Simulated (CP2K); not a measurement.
# C2H6Al2OS (SMILES C[S][Al]([AlH2])[CH]=O) at GFN2-xTB

Aim: the energy change on altering one bond length of C2H6Al2OS at GFN2-xTB, from 2 runs. 

The results are computed with CP2K 2026.2.

2 further runs of the same task are left out: 1 that didn't finish, 1 set aside as unsound or not needed.

## (1) The molecule

The species is C2H6Al2OS (12 atoms), meant as a singlet with charge 0. SMILES: `C[S][Al]([AlH2])[CH]=O`. Geometry: a rough force-field guess. This is one conformer, not always the lowest.

Bond lengths: C1–S2 1.878 Å, S2–Al3 2.249 Å, Al3–Al4 2.509 Å, Al3–C5 1.983 Å, C5–O6 1.209 Å, C1–H7 1.097 Å, C1–H8 1.063 Å, C1–H9 1.081 Å, Al4–H10 1.555 Å, Al4–H11 1.666 Å, C5–H12 1.121 Å. Some angles: C1–S2–Al3 94.2°, S2–Al3–Al4 121.8°, S2–Al3–C5 120.5°, Al4–Al3–C5 117.6°, Al3–C5–O6 120.2°, S2–C1–H7 105.7°, S2–C1–H8 109.3°, S2–C1–H9 106.2°, Al3–Al4–H10 123.6°, Al3–Al4–H11 117.0°.

## (2) Energy and gradient at GFN2-xTB

The input, job.inp:

```
&FORCE_EVAL
    METHOD Quickstep
    &DFT
        CHARGE 0
        MULTIPLICITY 1
        ! Quickstep
        &QS
            METHOD XTB
            EPS_DEFAULT 1.0E-10
            &XTB
                GFN_TYPE TBLITE
                &TBLITE
                    METHOD GFN2
                &END TBLITE
                CHECK_ATOMIC_CHARGES F
            &END XTB
        &END QS
        ! no periodic images
        &POISSON
            PERIODIC NONE
            POISSON_SOLVER ANALYTIC
        &END POISSON
        &SCF
            SCF_GUESS ATOMIC
            EPS_SCF 1.0E-06
            MAX_SCF 150
            ADDED_MOS 2
            &DIAGONALIZATION
                ALGORITHM STANDARD
            &END DIAGONALIZATION
            &MIXING
                METHOD DIRECT_P_MIXING
                ALPHA 0.4
            &END MIXING
            &SMEAR ON
                METHOD FERMI_DIRAC
                ELECTRONIC_TEMPERATURE [K] 300
            &END SMEAR
        &END SCF
        ! extra output
        &PRINT
            &MOMENTS
                PERIODIC F
                REFERENCE COM
                MAX_MOMENT 1
            &END MOMENTS
            &MO ON
                ENERGIES T
                OCCUPATION_NUMBERS T
                NDIGITS 6
                &EACH
                    QS_SCF 0
                &END EACH
                ADD_LAST NUMERIC
            &END MO
            &HIRSHFELD OFF
            &END HIRSHFELD
        &END PRINT
    &END DFT
    ! structure
    &SUBSYS
        &CELL
            ABC [angstrom] 13.7 14.9 15.5
            PERIODIC NONE
        &END CELL
        &COORD
            C     -0.749500    -1.737400    -1.427900
            S     -1.829600    -0.281800    -0.937900
            Al    -0.198800     0.753500     0.213200
            Al     0.252900     0.229200     2.624800
            C      1.028200     2.017400    -0.697300
            O      0.867600     2.286500    -1.864800
            H     -1.384000    -2.381200    -2.050100
            H     -0.394900    -2.221800    -0.551200
            H      0.067300    -1.326500    -2.004900
            H      1.360200     0.926900     3.464400
            H     -0.786400    -0.834900     3.375900
            H      1.844000     2.514900    -0.110200
        &END COORD
        &TOPOLOGY
            &CENTER_COORDINATES
            &END CENTER_COORDINATES
        &END TOPOLOGY
    &END SUBSYS
    &PRINT
        &FORCES ON
        &END FORCES
    &END PRINT
&END FORCE_EVAL

&GLOBAL
    PROJECT_NAME job
    RUN_TYPE ENERGY_FORCE
    PRINT_LEVEL MEDIUM
&END GLOBAL
```

The run is started by

```bash
$ OMP_NUM_THREADS=1 cp2k.psmp job.inp > job.out
```

The program printed (excerpt; [...] marks lines left out):

```text
CP2K| version string:                                       CP2K version 2026.2
[...]
 GLOBAL| Method name                                                        CP2K
[...]
 GLOBAL| Run type                                                   ENERGY_FORCE
[...]
                             - Atoms:                                         12
[...]
                             - Spherical basis functions:                     45
[...]
 Number of electrons:                                                         32
[...]
  *** SCF run converged in    20 steps ***
[...]
  Fermi energy:                                                -0.33236607944658
[...]
 TB_DIPOLE| Moment [Debye]          1.22007244      -1.52007626       1.23661514
 TB_DIPOLE| Derivative [a.u.]       0.00000000       0.00000000       0.00000000
[...]
 ENERGY| Total FORCE_EVAL ( QS ) energy [hartree]            -16.699803745994910
 FORCES| Atomic forces [hartree/bohr]
 FORCES|   Atom     x               y               z               |f|
 FORCES|      1 -1.51272467E-02  1.45858440E-02 -1.30954074E-02   2.47602531E-02
 FORCES|      2  8.34791174E-03 -1.45025453E-03  4.32067482E-03   9.51099887E-03
 FORCES|      3 -1.83253552E-02 -1.65651429E-02 -1.37215423E-03   2.47407641E-02
 FORCES|      4 -1.41167537E-02 -1.02012469E-02  7.00874106E-03   1.87742010E-02
 FORCES|      5  1.94529840E-03  4.55224986E-04  8.33257473E-03   8.56873487E-03
 FORCES|      6  4.03782549E-03  7.45122177E-03 -1.50494607E-02   1.72716822E-02
 FORCES|      7  5.98859184E-03  3.66763167E-03  6.39290094E-03   9.49652235E-03
 FORCES|      8  3.48121070E-03 -1.00479285E-02  1.09263841E-02   1.52468215E-02
 FORCES|      9  3.74907463E-03 -2.73803578E-03 -4.01660691E-03   6.13885425E-03
 FORCES|     10  3.68364986E-03  5.52967547E-04  4.60818227E-03   5.92540237E-03
 FORCES|     11  9.99153610E-03  8.01194159E-03 -4.01391530E-03   1.34213829E-02
 FORCES|     12  6.34425680E-03  6.27777708E-03 -4.04191341E-03   9.79781320E-03
 FORCES| Sum     2.98372438E-16 -2.60208521E-18 -6.93889390E-18
[...]
```

It took 0.86 s on 1 thread of Intel Xeon 6975P-C (Granite Rapids), shared host; peak memory 0.18 GiB.

## (3) The distorted shape, same level

The input, mol.inp:

```
&FORCE_EVAL
  METHOD Quickstep
  &DFT
    CHARGE 0
    MULTIPLICITY 1
    &QS
      METHOD XTB
      EPS_DEFAULT 1.0E-10
      &XTB
        GFN_TYPE TBLITE
        &TBLITE
          METHOD GFN2
        &END TBLITE
        CHECK_ATOMIC_CHARGES F
      &END XTB
    &END QS
    &POISSON
      PERIODIC NONE
      POISSON_SOLVER ANALYTIC
    &END POISSON
    &SCF
      SCF_GUESS ATOMIC
      EPS_SCF 1.0E-06
      MAX_SCF 150
      ADDED_MOS 2
      &DIAGONALIZATION
        ALGORITHM STANDARD
      &END DIAGONALIZATION
      &MIXING
        METHOD DIRECT_P_MIXING
        ALPHA 0.4
      &END MIXING
      &SMEAR ON
        METHOD FERMI_DIRAC
        ELECTRONIC_TEMPERATURE [K] 300
      &END SMEAR
    &END SCF
    &PRINT
      &MOMENTS
        PERIODIC F
        REFERENCE COM
        MAX_MOMENT 1
      &END MOMENTS
      &MO ON
        ENERGIES T
        OCCUPATION_NUMBERS T
        NDIGITS 6
        &EACH
          QS_SCF 0
        &END EACH
        ADD_LAST NUMERIC
      &END MO
      &HIRSHFELD OFF
      &END HIRSHFELD
    &END PRINT
  &END DFT
  &SUBSYS
    &CELL
      ABC [angstrom] 13.6 14.8 15.5
      PERIODIC NONE
    &END CELL
    &COORD
      C     -0.626781    -1.610991    -1.518964
      S     -1.706881    -0.155391    -1.028964
      Al    -0.076081     0.879909     0.122136
      Al     0.375619     0.355609     2.533736
      C      1.028200     2.017400    -0.697300
      O      0.867600     2.286500    -1.864800
      H     -1.261281    -2.254791    -2.141164
      H     -0.272181    -2.095391    -0.642264
      H      0.190019    -1.200091    -2.095964
      H      1.482919     1.053309     3.373336
      H     -0.663681    -0.708491     3.284836
      H      1.844000     2.514900    -0.110200
    &END COORD
    &TOPOLOGY
      &CENTER_COORDINATES
      &END CENTER_COORDINATES
    &END TOPOLOGY
  &END SUBSYS
  &PRINT
    &FORCES ON
    &END FORCES
  &END PRINT
&END FORCE_EVAL

&GLOBAL
  PROJECT mol
  RUN_TYPE ENERGY_FORCE
  PRINT_LEVEL MEDIUM
&END GLOBAL
```

The run is started by

```bash
$ OMP_NUM_THREADS=1 cp2k.psmp -i mol.inp -o mol.out
```

The program printed (excerpt; [...] marks lines left out):

```text
CP2K| version string:                                       CP2K version 2026.2
[...]
 GLOBAL| Method name                                                        CP2K
[...]
 GLOBAL| Run type                                                   ENERGY_FORCE
[...]
                             - Atoms:                                         12
[...]
                             - Spherical basis functions:                     45
[...]
 Number of electrons:                                                         32
[...]
  *** SCF run converged in    20 steps ***
[...]
  Fermi energy:                                                -0.34108333349361
[...]
 TB_DIPOLE| Moment [Debye]          1.50407818      -1.14586594       0.90628143
 TB_DIPOLE| Derivative [a.u.]       0.00000000       0.00000000       0.00000000
[...]
 ENERGY| Total FORCE_EVAL ( QS ) energy [hartree]            -16.677438588924183
 FORCES| Atomic forces [hartree/bohr]
 FORCES|   Atom     x               y               z               |f|
 FORCES|      1 -1.51927581E-02  1.46272289E-02 -1.29042245E-02   2.47243754E-02
 FORCES|      2  7.87709735E-03 -1.89219758E-03  4.47100272E-03   9.25305029E-03
 FORCES|      3 -7.46910734E-02 -7.45202685E-02  3.90931381E-02   1.12518000E-01
 FORCES|      4 -1.42943193E-02 -1.03530391E-02  7.42854098E-03   1.91493134E-02
 FORCES|      5  5.47804705E-02  5.09011360E-02 -2.25257980E-02   7.80976131E-02
 FORCES|      6  4.11041802E-03  1.14874389E-02 -2.54103262E-02   2.81876119E-02
 FORCES|      7  6.00989071E-03  3.71906556E-03  6.40874836E-03   9.54056028E-03
 FORCES|      8  3.36818678E-03 -9.98033836E-03  1.08717832E-02   1.51376189E-02
 FORCES|      9  3.89081535E-03 -2.68835141E-03 -4.10897944E-03   6.26493332E-03
 FORCES|     10  4.10361408E-03  8.06104279E-04  4.80332497E-03   6.36878194E-03
 FORCES|     11  9.99907067E-03  8.08927139E-03 -4.30059224E-03   1.35614461E-02
 FORCES|     12  1.00385873E-02  9.80394995E-03 -3.82661800E-03   1.45441973E-02
 FORCES| Sum     1.90819582E-16 -6.76542156E-17  3.25694333E-16
[...]
```

It took 0.94 s on 1 thread of Intel Xeon 6975P-C (Granite Rapids), shared host; peak memory 0.19 GiB.

## (4) Outcome

At GFN2-xTB:

| quantity | value |
| --- | --- |
| first shape: total energy | -16.69980 Eh |
| first shape: dipole moment (from atomic charges alone) | 2.31 D |
| first shape: HOMO energy | -9.68 eV |
| first shape: LUMO energy | -8.41 eV |
| first shape: HOMO–LUMO gap | 1.28 eV |
| first shape: largest force on an atom | 1.273 eV/Å |
| distorted shape: total energy | -16.67744 Eh |
| distorted shape: dipole moment (from atomic charges alone) | 2.10 D |
| distorted shape: HOMO energy | -9.73 eV |
| distorted shape: LUMO energy | -8.84 eV |
| distorted shape: HOMO–LUMO gap | 0.89 eV |
| distorted shape: largest force on an atom | 5.786 eV/Å |
| energy change with the Al3–C5 bond shortened from 1.983 to 1.785 Å | 0.609 eV |

What this shows: With the Al3–C5 bond shortened from 1.983 to 1.785 Å the energy rises by 0.61 eV (58.7 kJ/mol). The first shape isn't relaxed at this level, so the change isn't measured from a minimum. The largest force (first shape) is 1.27 eV/Å: the shape isn't a stationary point for this species at this level. The dipole (first shape) comes from point charges on the atoms alone, without atomic dipoles, so it is partial. The dipole (distorted shape) comes from point charges on the atoms alone, without atomic dipoles, so it is partial.
